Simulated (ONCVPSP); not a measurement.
**Sb: related potentials compared**

Aim: generate and test one potential in full, then change a few of its settings and see what happens to hardness, ghosts and transferability.

Method: ONCVPSP 4.0.1, PBEsol, scalar-relativistic.

1 further run of the same task is left out (it didn't finish).

### 1 The design

Typed settings, in words:

```json
{
 "element": "antimony (Sb, Z = 51)",
 "type": "optimised norm-conserving Vanderbilt (ONCV)",
 "frozen core": "[Kr] 4d10",
 "valence charge": "5",
 "reference configuration": "5s2 5p3",
 "partial waves": "5s: rc 1.66 bohr, ncon 4, nbas 8, qcut 3.4 1/bohr, 1 projector; 5p: rc 2.40 bohr, ncon 5, nbas 8, qcut 3.8 1/bohr, 1 projector",
 "local potential": "polynomial inside 1.15 bohr (lpopt 3, dvloc0 0 Ha)",
 "core correction": "Teter function, fcfact 3.25, rcfact 1.7"
}
```

### 2 Generation of the first potential

Input file Sb.dat:

```
# ATOM AND REFERENCE CONFIGURATION
# atsym  z   nc   nv     iexc    psfile
  Sb 51.00    9    2  -116133      upf
#
#   n    l    f
    1    0    2.00
    2    0    2.00
    2    1    6.00
    3    0    2.00
    3    1    6.00
    3    2   10.00
    4    0    2.00
    4    1    6.00
    4    2   10.00
    5    0    2.00
    5    1    3.00
#
# PSEUDOPOTENTIAL AND OPTIMIZATION
# lmax
    1
#
#   l,   rc,      ep,       ncon, nbas, qcut
    0    1.66    0.00    4    8    3.40
    1    2.40    0.00    5    8    3.80
#
# LOCAL POTENTIAL
# lloc, lpopt,  rc(5),   dvloc0
    4    3    1.15    0.00
#
# VANDERBILT-KLEINMAN-BYLANDER PROJECTORs
# l, nproj, debl
    0    1    1.70
    1    1    1.50
#
# MODEL CORE CHARGE
# icmod, fcfact, rcfact
    3    3.25    1.70
#
# LOG DERIVATIVE ANALYSIS
# epsh1, epsh2, depsh
   -2.00    5.00    0.02
#
# OUTPUT GRID
# rlmax, drl
    6.00    0.01
#
# TEST CONFIGURATIONS
# ncnf
    4
# nvcnf
#   n    l    f
    2
    5    0    2.00
    5    1    2.00
#
    2
    5    0    2.00
    5    1    1.00
#
    2
    5    0    2.00
    5    1    0.00
#
    2
    5    0    1.00
    5    1    4.00
#
```

Run with:

```
$ oncvpsp.x < Sb.dat > Sb.out
```

Output in Sb.out (without the consistency checks and plot data):

```text
ONCVPSP  (Optimized Norm-Conservinng Vanderbilt PSeudopotential)
scalar-relativistic version 4.0.1

#   n    l    f        energy (Ha)
    1    0    2.00    -1.1131426E+03
    2    0    2.00    -1.6939684E+02
    2    1    6.00    -1.5210016E+02
    3    0    2.00    -3.3201395E+01
    3    1    6.00    -2.7564070E+01
    3    2   10.00    -1.8956078E+01
    4    0    2.00    -5.4616443E+00
    4    1    6.00    -3.7348052E+00
    4    2   10.00    -1.2292648E+00
    5    0    2.00    -4.7319649E-01
    5    1    3.00    -1.7802957E-01

Reference configufation results
  iterations    25
  all-electron total energy (Ha)   -6.47862820D+03

Begin loop to  construct optimized pseudo wave functions
and semi-local pseudopoentials for all angular momenta

Calculating optimized projector #   1

 for l=   0

    Fraction of norm inside rc  0.234171
    Optimizing pswf for qcut=   3.40 a_B^-1,  ecut=   5.77 Ha
    Residual kinetic energy error=  2.91D-03 Ha

    Energy error per electron        Cutoff
         Ha          eV             Ha
         0.01000     0.27211        4.64
         0.00100     0.02721       10.47
         0.00010     0.00272       52.71
         0.00001     0.00027       68.91

Calculating optimized projector #   1

 for l=   1

    Fraction of norm inside rc  0.374202
    Optimizing pswf for qcut=   3.80 a_B^-1,  ecut=   7.24 Ha
    Residual kinetic energy error=  4.36D-04 Ha

    Energy error per electron        Cutoff
         Ha          eV             Ha
         0.01000     0.27211        1.93
         0.00100     0.02721        6.37
         0.00010     0.00272       14.29
         0.00001     0.00027       29.18

Construct Vanderbilt / Kleinmman-Bylander projectors

Model core correction analysis
  based on d2Exc/dn_idn_j

d2excae - all-electron derivatives

   -2.479676D-02   -1.985566D-02
   -1.985528D-02   -2.175530D-02

d2excps - pseudofunction derivatives with no core correction

   -3.527124D-02   -2.447560D-02
   -2.447816D-02   -2.363720D-02

rms 2nd derivative error    6.244422E-03

rmatch, rhocmatch    1.7560    0.6932

Teter function model core charge with specified parameters

d2excps - pseudofunction derivatives with core correction

   -2.145596D-02   -1.657926D-02
   -1.657888D-02   -1.827398D-02

rms 2nd derivative error    3.344775E-03

Pseudoatom total energy   -5.569967

Diagnostic tests using Vanderbilt-Kleinman-Bylander pseudopotentials
  1 or more projectors used as specified by nproj input data

   l    rcore       rmatch      e in        delta e   norm test  slope test

   0   1.6639299   1.7144504  -0.4731965  -0.0000004   1.0000028   0.9999865

   1   2.4110700   2.4842753  -0.1780296  -0.0000004   1.0000005   1.0000161

 Testing for bound ghosts
   n   l    E NL Schr. Eq   E Basis Diag.   E Cutoff

       0                       -4.623760     67.09  WARNING - GHOST(-)
   1   0       -0.473197       -0.464309     67.09

       1                       -0.673396     38.01  WARNING - GHOST(-)
   2   1       -0.178030       -0.174966     38.01

 Testing for highly-localized positive-energy ghosts
       l    <radius>/rc     E Basis Diag.   E Cutoff

Test configuration 0

   n   l     f        eae           eps        diff
   1   0  2.0000-1113.14261742
   2   0  2.0000 -169.39683979
   2   1  6.0000 -152.10016207
   3   0  2.0000  -33.20139538
   3   1  6.0000  -27.56407027
   3   2 10.0000  -18.95607847
   4   0  2.0000   -5.46164435
   4   1  6.0000   -3.73480523
   4   2 10.0000   -1.22926478
   5   0  2.0000   -0.47319649   -0.47319686   -3.70D-07
   5   1  3.0000   -0.17802957   -0.17802998   -4.11D-07

    Total energies and differences
      AE_ref= -6.47862820D+03  AE_tst= -6.47862820D+03  dif=  0.00D+00
      PS_ref= -5.56996722D+00  PS_tst= -5.56996722D+00  dif= -8.88D-15
      PSP excitation error=  8.88D-15

Test configuration 1

   n   l     f        eae           eps        diff
   1   0  2.0000-1113.45979477
   2   0  2.0000 -169.71247864
   2   1  6.0000 -152.41598657
   3   0  2.0000  -33.51649058
   3   1  6.0000  -27.87918025
   3   2 10.0000  -19.27116163
   4   0  2.0000   -5.77575994
   4   1  6.0000   -4.04882075
   4   2 10.0000   -1.54230101
   5   0  2.0000   -0.76106179   -0.76504568   -3.98D-03
   5   1  2.0000   -0.44211936   -0.44611974   -4.00D-03

    Total energies and differences
      AE_ref= -6.47862820D+03  AE_tst= -6.47832155D+03  dif=  3.07D-01
      PS_ref= -5.56996722D+00  PS_tst= -5.26159778D+00  dif=  3.08D-01
      PSP excitation error= -1.72D-03

Test configuration 2

psatom: WARNING lschvkbb convergence error n,l,iter=   2   1  39
ea(ii),et,emin,emax -5.664270E-01 -5.786859E-01 -5.786859E-01 -5.786859E-01
run_config: WARNING for fully non-local PS atom, stg. 1
 WARNING no output for configuration 3

Test configuration 3

psatom: WARNING lschvkbb convergence error n,l,iter=   2   1  27
ea(ii),et,emin,emax -5.613242E-01 -5.805177E-01 -5.805177E-01 -5.805177E-01
run_config: WARNING for fully non-local PS atom, stg. 1
 WARNING no output for configuration 4

Test configuration 4

   n   l     f        eae           eps        diff
   1   0  2.0000-1113.19709404
   2   0  2.0000 -169.45033028
   2   1  6.0000 -152.15351412
   3   0  2.0000  -33.25561423
   3   1  6.0000  -27.61825470
   3   2 10.0000  -19.01018225
   4   0  2.0000   -5.51557206
   4   1  6.0000   -3.78840899
   4   2 10.0000   -1.28064495
   5   0  1.0000   -0.50251659   -0.50407257   -1.56D-03
   5   1  4.0000   -0.19932400   -0.19954717   -2.23D-04

    Total energies and differences
      AE_ref= -6.47862820D+03  AE_tst= -6.47832899D+03  dif=  2.99D-01
      PS_ref= -5.56996722D+00  PS_tst= -5.27008644D+00  dif=  3.00D-01
      PSP excitation error= -6.71D-04
```

Wall time 2.9 s (1 thread, shared host).

Partial waves on a coarse radial grid (AE all-electron, PS pseudo):

```csv
r (bohr),5p AE,5p PS
0.120,-0.0147,0.0019
0.240,0.1817,0.0082
0.360,0.0417,0.0199
0.480,-0.1625,0.0382
0.600,-0.2739,0.0635
0.720,-0.2757,0.0958
0.840,-0.2009,0.1345
0.960,-0.0863,0.1794
1.080,0.0410,0.2302
1.200,0.1649,0.2864
1.320,0.2766,0.3467
1.440,0.3725,0.4084
1.560,0.4517,0.4677
1.680,0.5150,0.5211
1.800,0.5637,0.5656
1.920,0.5994,0.5999
2.040,0.6238,0.6240
2.160,0.6387,0.6387
2.280,0.6454,0.6454
2.400,0.6454,0.6454
2.520,0.6398,0.6398
2.640,0.6297,0.6297
2.760,0.6160,0.6160
2.880,0.5995,0.5995
3.000,0.5808,0.5808
3.120,0.5605,0.5605
```

Densities times 4π (e/bohr³); a dash where the program caps the true core:

```
r (bohr)  pseudo valence  true core  model core
   0.120        0.005737          –       2.242
   0.360         0.03048          –       2.152
   0.600         0.09837          –       1.982
   0.840          0.2275          –       1.751
   1.080          0.3953          –       1.482
   1.320           0.558          –       1.199
   1.560          0.6683      1.618       0.927
   1.800          0.6555      0.575      0.6822
   2.040          0.5566     0.2114      0.4766
   2.280          0.4343     0.0801      0.3146
   2.520          0.3225    0.03106      0.1951
   2.760          0.2325    0.01227      0.1127
   3.000          0.1646   0.004915     0.06005
```

### 3 Transferability, from the output's test configurations

2 tests gave no usable energy difference (5s2 5p1; 5s2 5p0).

Excitation and ionisation energies from 5s2 5p3, with the error of the potential.

| valence configuration | charge | ΔE all-electron (eV) | error AE − PS (meV) |
| --- | --- | --- | --- |
| 5s2 5p2 | +1 | 8.344 | -47 |
| 5s1 5p4 | 0 | 8.142 | -18 |

### 4 Logarithmic derivatives

Taken from the files of the generation run. The phase is arctan(r·R′/R) of the radial function R, unwrapped, with energies in Ha. A pole is an energy at which the radial function vanishes at the test radius. The pseudo phase is shifted by a multiple of π to meet the all-electron one at the reference energy. Levels narrower than the energy grid can be missing from the poles. The last column is the largest difference on the grid between −0.5 and +0.5 Ha.

```tsv
channel	radius (bohr)	reference (Ha)	poles AE	poles PS	window around the reference with phases within 0.05 rad (Ha)	largest difference near zero (rad)
s	1.68	-0.47	3.63	2.46	below 1.7	0.016
p	2.44	-0.18	1.03	-0.67, 1.06	-0.5 to 2.8	0.009
```

Phases (rad) along the scan:

```
E (Ha)    s AE    s PS    p AE    p PS
 -1.98   0.969   0.946   1.262   4.398
 -1.62   0.819   0.798   1.201   4.333
 -1.26   0.580   0.562   1.094   4.219
 -0.90   0.200   0.191   0.863   3.950
 -0.54  -0.290  -0.290   0.197   0.274
 -0.18  -0.711  -0.714  -0.852  -0.852
  0.18  -0.984  -0.996  -1.277  -1.273
  0.54  -1.154  -1.173  -1.447  -1.442
  0.90  -1.264  -1.292  -1.544  -1.537
  1.26  -1.341  -1.377  -1.615  -1.608
  1.62  -1.398  -1.444  -1.684  -1.675
  1.98  -1.443  -1.501  -1.768  -1.758
  2.34  -1.478  -1.553  -1.907  -1.897
  2.70  -1.508  -1.608  -2.252  -2.267
  3.06  -1.534  -1.673  -3.378  -3.537
  3.42  -1.558  -1.766  -4.191  -4.270
  3.78  -1.580  -1.939  -4.427  -4.473
  4.14  -1.601  -2.422  -4.530  -4.565
  4.50  -1.621  -3.636  -4.590  -4.620
  4.86  -1.642  -4.218  -4.630  -4.658
```

### 5 Convergence and ghost test

Read off the output, the cutoffs (Ha) at which the residual kinetic energy of the hardest occupied pseudo-wave falls to 1 and 0.1 mHa per electron: 10 Ha and 53 Ha.

The program's own ghost test: GHOST(-) flagged for s at -125.8 eV, p at -18.3 eV; no localised positive-energy state flagged.

Cutoff (Ha) at which the first wave of each channel reaches a given error (Ha per electron):

```csv
error,s,p
1.0e-02,4.6,1.9
3.2e-03,5.7,4.9
1.0e-03,10.5,6.4
3.2e-04,22.9,7.7
1.0e-04,52.7,14.3
3.2e-05,62.0,25.5
1.0e-05,68.9,29.2
```

### 6 Changed: s: rc 1.66 → 1.6 bohr; core correction Teter function, fcfact 3.25, rcfact 1.78 …

In full, the change is: s: rc 1.66 → 1.6 bohr; core correction Teter function, fcfact 3.25, rcfact 1.78 (was Teter function, fcfact 3.25, rcfact 1.7).

Changes to Sb.dat since step 2:

```diff
@@ -22,3 +22,3 @@
 #   l,   rc,      ep,       ncon, nbas, qcut
-    0    1.66    0.00    4    8    3.40
+    0    1.60    0.00    4    8    3.40
     1    2.40    0.00    5    8    3.80
@@ -36,3 +36,3 @@
 # icmod, fcfact, rcfact
-    3    3.25    1.70
+    3    3.25    1.78
 #
```

Run with:

```
$ oncvpsp.x < Sb.dat > Sb.out
```

Output in Sb.out (without the consistency checks and plot data):

```text
ONCVPSP  (Optimized Norm-Conservinng Vanderbilt PSeudopotential)
scalar-relativistic version 4.0.1

[... all-electron levels as in step 2 ...]

Begin loop to  construct optimized pseudo wave functions
and semi-local pseudopoentials for all angular momenta

Calculating optimized projector #   1

 for l=   0

    Fraction of norm inside rc  0.203205
    Optimizing pswf for qcut=   3.39 a_B^-1,  ecut=   5.75 Ha
    Residual kinetic energy error=  3.68D-03 Ha

    Energy error per electron        Cutoff
         Ha          eV             Ha
         0.01000     0.27211        4.62
         0.00100     0.02721       24.29
         0.00010     0.00272       66.67
         0.00001     0.00027       92.84

Calculating optimized projector #   1

 for l=   1

    Fraction of norm inside rc  0.374202
    Optimizing pswf for qcut=   3.80 a_B^-1,  ecut=   7.24 Ha
    Residual kinetic energy error=  4.36D-04 Ha

    Energy error per electron        Cutoff
         Ha          eV             Ha
         0.01000     0.27211        1.93
         0.00100     0.02721        6.37
         0.00010     0.00272       14.29
         0.00001     0.00027       29.18

Construct Vanderbilt / Kleinmman-Bylander projectors

Model core correction analysis
  based on d2Exc/dn_idn_j

d2excae - all-electron derivatives

   -2.479676D-02   -1.985566D-02
   -1.985528D-02   -2.175530D-02

d2excps - pseudofunction derivatives with no core correction

   -3.524687D-02   -2.446503D-02
   -2.446758D-02   -2.364154D-02

rms 2nd derivative error    6.230617E-03

rmatch, rhocmatch    1.7560    0.6932

Teter function model core charge with specified parameters

d2excps - pseudofunction derivatives with core correction

   -2.044399D-02   -1.571898D-02
   -1.571873D-02   -1.724623D-02

rms 2nd derivative error    4.286647E-03

Pseudoatom total energy   -5.585357

Diagnostic tests using Vanderbilt-Kleinman-Bylander pseudopotentials
  1 or more projectors used as specified by nproj input data

   l    rcore       rmatch      e in        delta e   norm test  slope test

   0   1.6052665   1.6540058  -0.4731965   0.0000008   1.0000045   0.9999913

   1   2.4110700   2.4842753  -0.1780296  -0.0000004   1.0000005   1.0000161

 Testing for bound ghosts
   n   l    E NL Schr. Eq   E Basis Diag.   E Cutoff

       0                       -4.525399     71.98  WARNING - GHOST(-)
   1   0       -0.473196       -0.461087     71.98

       1                       -0.673396     38.01  WARNING - GHOST(-)
   2   1       -0.178030       -0.174966     38.01

 Testing for highly-localized positive-energy ghosts
       l    <radius>/rc     E Basis Diag.   E Cutoff

Test configuration 0

   n   l     f        eae           eps        diff
   1   0  2.0000-1113.14261742
   2   0  2.0000 -169.39683979
   2   1  6.0000 -152.10016207
   3   0  2.0000  -33.20139538
   3   1  6.0000  -27.56407027
   3   2 10.0000  -18.95607847
   4   0  2.0000   -5.46164435
   4   1  6.0000   -3.73480523
   4   2 10.0000   -1.22926478
   5   0  2.0000   -0.47319649   -0.47319570    7.91D-07
   5   1  3.0000   -0.17802957   -0.17802998   -4.11D-07

    Total energies and differences
      AE_ref= -6.47862820D+03  AE_tst= -6.47862820D+03  dif=  0.00D+00
      PS_ref= -5.58535740D+00  PS_tst= -5.58535740D+00  dif= -1.78D-15
      PSP excitation error=  1.78D-15

Test configuration 1

   n   l     f        eae           eps        diff
   1   0  2.0000-1113.45979477
   2   0  2.0000 -169.71247864
   2   1  6.0000 -152.41598657
   3   0  2.0000  -33.51649058
   3   1  6.0000  -27.87918025
   3   2 10.0000  -19.27116163
   4   0  2.0000   -5.77575994
   4   1  6.0000   -4.04882075
   4   2 10.0000   -1.54230101
   5   0  2.0000   -0.76106179   -0.76601227   -4.95D-03
   5   1  2.0000   -0.44211936   -0.44739305   -5.27D-03

    Total energies and differences
      AE_ref= -6.47862820D+03  AE_tst= -6.47832155D+03  dif=  3.07D-01
      PS_ref= -5.58535740D+00  PS_tst= -5.27639189D+00  dif=  3.09D-01
      PSP excitation error= -2.31D-03

Test configuration 2

psatom: WARNING lschvkbb convergence error n,l,iter=   2   1  40
ea(ii),et,emin,emax -5.804228E-01 -5.942807E-01 -5.942807E-01 -5.942807E-01
run_config: WARNING for fully non-local PS atom, stg. 1
 WARNING no output for configuration 3

Test configuration 3

psatom: WARNING lschvkbb convergence error n,l,iter=   2   1  27
ea(ii),et,emin,emax -5.630920E-01 -5.813328E-01 -5.813328E-01 -5.813328E-01
run_config: WARNING for fully non-local PS atom, stg. 1
 WARNING no output for configuration 4

Test configuration 4

   n   l     f        eae           eps        diff
   1   0  2.0000-1113.19709404
   2   0  2.0000 -169.45033028
   2   1  6.0000 -152.15351412
   3   0  2.0000  -33.25561423
   3   1  6.0000  -27.61825470
   3   2 10.0000  -19.01018225
   4   0  2.0000   -5.51557206
   4   1  6.0000   -3.78840899
   4   2 10.0000   -1.28064495
   5   0  1.0000   -0.50251659   -0.50402110   -1.50D-03
   5   1  4.0000   -0.19932400   -0.19934879   -2.48D-05

    Total energies and differences
      AE_ref= -6.47862820D+03  AE_tst= -6.47832899D+03  dif=  2.99D-01
      PS_ref= -5.58535740D+00  PS_tst= -5.28540432D+00  dif=  3.00D-01
      PSP excitation error= -7.43D-04
```

Run time: 2.8 s. Hardware: 1 thread, shared host.

2 tests gave no usable energy difference (5s2 5p1; 5s2 5p0).

Energies count from the reference configuration 5s2 5p3; the error is all-electron less pseudo.

```tsv
valence configuration	charge	ΔE all-electron (eV)	error AE − PS (meV)
5s2 5p2	+1	8.345	-63
5s1 5p4	0	8.142	-20
```

Compared with the first run, the loose cutoff goes from 10 Ha to 24 Ha, the largest error in the tests that it solved is -63 meV (5s2 5p2) and a bound ghost remains (s, p).

### 7 Comparison

Cutoffs, loose and tight: the cutoffs (Ha) at which the residual kinetic energy of the hardest occupied pseudo-wave falls to 1 and 0.1 mHa per electron; empty and scattering waves don't count. The number of plane waves in a given cell goes as the cutoff to the power 3/2; it is given for the loose cutoff, relative to the first potential. Test errors are all-electron less pseudo. The phase difference is the largest within 0.5 Ha of zero, over the channels with partial waves.

| change | outcome | cutoff, loose | cutoff, tight | plane waves, relative | bound ghosts | largest test error (meV) | phase difference near zero (rad) |
| --- | --- | --- | --- | --- | --- | --- | --- |
| first potential | generated | 10 Ha | 53 Ha | 1.00 | s, p | -47 (2 tests unsolved) | 0.016 |
| s: rc 1.66 → 1.6 bohr; core correction Teter function, fcfact 3.25, rcfact 1.78 (was Teter function, fcfact 3.25, rcfact 1.7) | generated | 24 Ha | 67 Ha | 3.53 | s, p | -63 (2 tests unsolved) | 0.021 |

What this shows: The softest is the first potential, at 10 Ha, though it has a bound ghost; the highest cutoff read, 24 Ha, costs 3.5 times the plane waves. 2 of the 2 potentials written have a bound ghost.

The first potential by itself. A bound ghost (s, p) makes it unfit for use: electrons can fall into a state that the atom doesn't have. The worst unpolarised test, 5s2 5p2, is off by 47 meV on 8.3 eV; by total energies transferability rates as fair where solved. Of the tests 2 gave no usable energy difference, which is a warning in itself.
